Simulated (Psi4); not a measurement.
# CuNH3F (SMILES [NH3]->[Cu][F]), step by step

Aim: a geometry optimisation (HF/6-31G*), then the harmonic vibrations of CuNH3F. Input form: a Python script.

The calculation is run with Psi4 1.11.

## Step 1: The molecule

CuNH3F has 6 atoms, charge 0, and is taken as a singlet. SMILES: `[NH3]->[Cu][F]`. The shape comes from GFN2-xTB, which is rough for such elements, and wasn't checked as a minimum. The run starts from this shape.

Bond lengths: Cu1–N2 1.895 Å, Cu1–F6 1.696 Å, N2–H3 1.016 Å, N2–H4 1.016 Å, N2–H5 1.016 Å. Angles: N2–Cu1–F6 179.3°, Cu1–N2–H3 109.2°, Cu1–N2–H4 108.4°, Cu1–N2–H5 109.0°, H3–N2–H4 110.0°, H3–N2–H5 110.0°, H4–N2–H5 110.1°.

## Step 2: A geometry optimisation at HF/6-31G(d) (density fitting, Cartesian functions) (run 1)

Contents of cufh3n.py:

```python
import psi4

psi4.set_memory(1600000000)
psi4.set_num_threads(1)
psi4.set_output_file('cufh3n.out', False)

geom = psi4.geometry("""
Cu    -0.013280     0.006460    -1.144820
N      0.001200    -0.001310     0.749820
H     -0.406220     0.864570     1.090040
H      0.964500    -0.078860     1.063600
H     -0.539400    -0.794880     1.082210
F     -0.006800     0.004020    -2.840840
symmetry c1
""")

psi4.set_options(dict(basis='6-31G*', geom_maxiter=60))

energy_value, wavefunction = psi4.optimize("scf", molecule=geom, return_wfn=True)
print(f'scf energy: {energy_value:.10f} Eh')
print(geom.to_string(dtype='xyz', units='Angstrom'))
for k, v in sorted(psi4.core.scalar_variables().items()):
    print(f'{k:45s} {v:18.10f}')
```

Launch:

```bash
$ python cufh3n.py
```

cufh3n.out:

```text
[...]
  Running in c1 symmetry.
[...]
  Nuclear repulsion =  181.852626796333482
[...]
  Multiplicity = 1
[...]
  Nalpha       = 24
  Nbeta        = 24
[...]
    Number of basis functions: 75
[...]
   @DF-RHF iter   1: -1791.96055542035583   -1.13153e+00   4.35069e-02 DIIS/ADIIS
[...]
   @DF-RHF iter   9: -1794.30708388773905   -2.04636e-12   5.20880e-09 DIIS
[...]
    Orbital Energies [Eh]
    ---------------------
    Doubly Occupied:
       1A   -328.762831     2A    -40.821502     3A    -35.623414
       4A    -35.620172     5A    -35.620170     6A    -26.103844
       7A    -15.642151     8A     -4.997852     9A     -3.314651
      10A     -3.303995    11A     -3.303994    12A     -1.364231
      13A     -1.246758    14A     -0.729211    15A     -0.729200
      16A     -0.588710    17A     -0.505596    18A     -0.505592
      19A     -0.489350    20A     -0.456146    21A     -0.456143
      22A     -0.419116    23A     -0.419116    24A     -0.313796
[...]
  @DF-RHF Final Energy: -1794.30708388773905
   => Energetics <=
    Nuclear Repulsion Energy =            178.9275204535881301
    One-Electron Energy =               -2863.7941294469078457
    Two-Electron Energy =                 890.5595251055810877
    Total Energy =                      -1794.3070838877388269
[...]
 Multipole Moments:
 ------------------------------------------------------------------------------------
     Multipole            Electronic (a.u.)      Nuclear  (a.u.)        Total (a.u.)
 ------------------------------------------------------------------------------------
 L = 1.  Multiply by 2.5417464519 to convert [e a0] to [Debye]
 Dipole X            :         -0.0325854            0.0480867            0.0155013
 Dipole Y            :          0.0157109           -0.0235062           -0.0077952
 Dipole Z            :         -4.6483410            8.1203990            3.4720580
 Magnitude           :                                                    3.4721013
[...]
  -Total Gradient:
     Atom            X                  Y                   Z
    ------   -----------------  -----------------  -----------------
       1       -0.000076047672     0.000038482649    -0.000015333457
       2       -0.000007819411    -0.000005621654    -0.000016911160
       3       -0.000002920352     0.000007011207     0.000043145696
       4        0.000037858560    -0.000002524782    -0.000023223941
       5       -0.000007912755    -0.000011368155     0.000025204953
       6        0.000056841631    -0.000025979265    -0.000012882094
[...]
    Final optimized geometry and variables:
    Molecular point group: c1
    Full point group: C1
    Geometry (in Angstrom), charge = 0, multiplicity = 1:
    CU          -0.001298018025     0.000575024701    -0.009537530228
    N            0.010079631780    -0.005024992844     1.910045596067
    H           -0.386769640817     0.834245951162     2.296144531642
    H            0.941274423604    -0.080403157074     2.281767393995
    H           -0.514892645276    -0.773230181603     2.291108746779
    F           -0.005231186039     0.002827520163    -1.740624598308
[...]
```

The script printed:

```text
Optimizer: Optimization complete!
scf energy: -1794.3070838877 Eh
6
0 1 CuFH3N
Cu                   -0.001298018025     0.000575024701    -0.009537530228
N                     0.010079631780    -0.005024992844     1.910045596067
H                    -0.386769640817     0.834245951162     2.296144531642
H                     0.941274423604    -0.080403157074     2.281767393995
H                    -0.514892645276    -0.773230181603     2.291108746779
F                    -0.005231186039     0.002827520163    -1.740624598308

CURRENT ENERGY                                  -1794.3070838877
CURRENT REFERENCE ENERGY                        -1794.3070838877
DD SOLVATION ENERGY                                 0.0000000000
HF KINETIC ENERGY                                1794.3513329893
HF POTENTIAL ENERGY                             -3588.6584168771
HF TOTAL ENERGY                                 -1794.3070838877
HF VIRIAL RATIO                                     1.9999753398
NUCLEAR REPULSION ENERGY                          178.9275204536
ONE-ELECTRON ENERGY                             -2863.7941294469
OPTIMIZATION ITERATIONS                             5.0000000000
PCM POLARIZATION ENERGY                             0.0000000000
PE ENERGY                                           0.0000000000
SCF ITERATION ENERGY                            -1794.3070838877
SCF ITERATIONS                                      9.0000000000
SCF TOTAL ENERGY                                -1794.3070838877
TWO-ELECTRON ENERGY                               890.5595251056
```

Run time: 11 s. Hardware: 1 thread of Intel Xeon Platinum 8375C at 2.90GHz (Ice Lake), shared host; peak memory 0.28 GiB.

Steps, from the record of the run:

```
step  energy from the first frame kept (eV)  largest force (eV/Å)
   0                                 0.0000                0.9398
   1                                -0.0591                0.3182
   2                                -0.0632                0.0576
   3                                -0.0633                0.0102
   4                                -0.0633                0.0045
```

After the run. Bond lengths: Cu1–N2 1.920 Å, Cu1–F6 1.731 Å, N2–H3 1.005 Å, N2–H4 1.005 Å, N2–H5 1.005 Å. Angles: N2–Cu1–F6 179.8°, Cu1–N2–H3 112.3°, Cu1–N2–H4 112.0°, Cu1–N2–H5 112.2°, H3–N2–H4 106.6°, H3–N2–H5 106.6°, H4–N2–H5 106.6°.

## Step 3: The harmonic vibrations at HF/6-31G(d) (density fitting, Cartesian functions) (run 2)

Contents of cufh3n.py:

```python
import psi4

psi4.set_memory(1600000000)
psi4.set_num_threads(1)
psi4.core.set_output_file('cufh3n.out', False)

mol = psi4.geometry("""
0 1
Cu    -0.010687     0.005176    -1.143932
N      0.000691    -0.000424     0.775651
H     -0.396158     0.838847     1.161750
H      0.931886    -0.075802     1.147373
H     -0.524281    -0.768629     1.156714
F     -0.014620     0.007429    -2.875019
units angstrom
""")

psi4.set_options({
    'basis': '6-31G*',
    'reference': 'rhf',
    't': 600.0,
    'rotational_symmetry_number': 3,
})

energy_value, wavefunction = psi4.frequency('scf', return_wfn=True)
print(f'total energy {energy_value:.8f} hartree = {energy_value * 27.211386:.5f} eV')
print('wavenumbers / cm^-1:', wavefunction.frequencies().np.round(1))
for k in ('ZPVE', 'ENTHALPY', 'GIBBS FREE ENERGY'):
    print(f'{k}: {psi4.variable(k):.8f} Eh')
for k, v in sorted(psi4.core.scalar_variables().items()):
    print(f'{k:45s} {v:18.10f}')
```

Launch:

```bash
$ python cufh3n.py
```

cufh3n.out:

```text
gradient() will perform analytic gradient computation.

   => Loading Basis Set <=

    Name: 6-31G*
    Role: ORBITAL
    Keyword: BASIS

         ---------------------------------------------------------
                                   SCF
                              RHF Reference
                        1 Threads,   1525 MiB Core
         ---------------------------------------------------------

  ==> Geometry <==

    Molecular point group: c1
    Full point group: C1

    Geometry (in Angstrom), charge = 0, multiplicity = 1:

       Center              X                  Y                   Z               Mass
    ------------   -----------------  -----------------  -----------------  -----------------
         CU          -0.001298118256     0.000574920650    -0.009537522747    62.929597720000
         N            0.010079881744    -0.005025079350     1.910045477253    14.003074004430
         H           -0.386769118256     0.834245920650     2.296144477253     1.007825032230
         H            0.941274881744    -0.080403079350     2.281767477253     1.007825032230
         H           -0.514892118256    -0.773230079350     2.291108477253     1.007825032230
         F           -0.005231118256     0.002827920650    -1.740624522747    18.998403162730

  Running in c1 symmetry.

[... 86 lines left out ...]
   @DF-RHF iter   2: -1757.55187619657477    3.44296e+01   8.93066e-02 DIIS/ADIIS
[... 4 lines left out ...]
   @DF-RHF iter   7: -1794.30693998220590   -2.50010e-04   2.26520e-04 DIIS/ADIIS
[... 4 lines left out ...]
   @DF-RHF iter  12: -1794.30708388774565   -1.75116e-08   4.45457e-07 DIIS
[... 26 lines left out ...]
    Final Occupation by Irrep:
[... 12 lines left out ...]
    Total Energy =                      -1794.3070838891628682
[... 205 lines left out ...]
   @DF-RHF iter SAD: -1790.76444706704069   -1.79076e+03   0.00000e+00
[... 4 lines left out ...]
   @DF-RHF iter   5: -1794.30516890406034   -1.30555e-02   4.55573e-04 DIIS/ADIIS
[... 4 lines left out ...]
   @DF-RHF iter  10: -1794.30708377256497   -6.42344e-07   3.11285e-06 DIIS
[... 4 lines left out ...]
   @DF-RHF iter  15: -1794.30708388921653   -2.04636e-12   5.02245e-09 DIIS
[... 34 lines left out ...]
    One-Electron Energy =               -2863.7941466488864535
[... 18 lines left out ...]
 Dipole Z            :         -4.6483408            8.1203987            3.4720578
[... 10 lines left out ...]
  ==> Geometry <==

    Molecular point group: c1
    Full point group: C1

    Geometry (in Angstrom), charge = 0, multiplicity = 1:

       Center              X                  Y                   Z               Mass
    ------------   -----------------  -----------------  -----------------  -----------------
         CU          -0.001298118256     0.000574920650    -0.009537522747    62.929597720000
         N            0.010079881744    -0.005025079350     1.910045477253    14.003074004430
         H           -0.386769118256     0.834245920650     2.296144477253     1.007825032230
         H            0.941274881744    -0.080403079350     2.281767477253     1.007825032230
         H           -0.514892118256    -0.773230079350     2.291108477253     1.007825032230
         F           -0.005231118256     0.002827920650    -1.740624522747    18.998403162730

  Nuclear repulsion =  178.927529106393791

  ==> Basis Set <==

  Basis Set: 6-31G*
    Blend: 6-31G*
    Number of shells: 30
    Number of basis functions: 75
    Number of Cartesian functions: 75
    Spherical Harmonics?: false
    Max angular momentum: 3

  ==> DFJKGrad: Density-Fitted SCF Gradients <==

    Gradient:                    2
    J tasked:                  Yes
    K tasked:                  Yes
    wK tasked:                  No
    Integrals threads:           1
    Memory [MiB]:             1144
    Schwarz Cutoff:          1E-12
    Fitting Condition:       1E-10

   => Auxiliary Basis Set <=

  Basis Set: (6-31G* AUX)
    Blend: CC-PVDZ-JKFIT + DEF2-UNIVERSAL-JKFIT
    Number of shells: 133
    Number of basis functions: 614
    Number of Cartesian functions: 614
    Spherical Harmonics?: false
    Max angular momentum: 6
```

The script printed:

```text
Traceback (most recent call last):
  File "cufh3n.py", line 25, in <module>
    energy_value, wavefunction = psi4.frequency('scf', return_wfn=True)
RuntimeError: Engine::lmax_exceeded -- angular momentum limit exceeded
```

Wall time 5.4 s (1 thread of Intel Xeon Platinum 8375C at 2.90GHz (Ice Lake), shared host); peak memory 0.3 GiB.

The program stopped with an error.

## Step 4: Results

| quantity | value |
| --- | --- |
| run 1, HF/6-31G*: total energy at the end | -1794.30708 Eh |
| run 1, HF/6-31G*: dipole moment | 8.83 D |
| run 1, HF/6-31G*: HOMO energy | -8.54 eV |
| run 1, HF/6-31G*: LUMO energy | 2.57 eV |
| run 1, HF/6-31G*: HOMO–LUMO gap | 11.11 eV |
| run 2, HF/6-31G* | no result (crashed) |

In words: The optimisation (run 1, HF/6-31G*) took 5 steps and changed the energy by -0.063 eV. 1 of the 2 runs did not end normally.
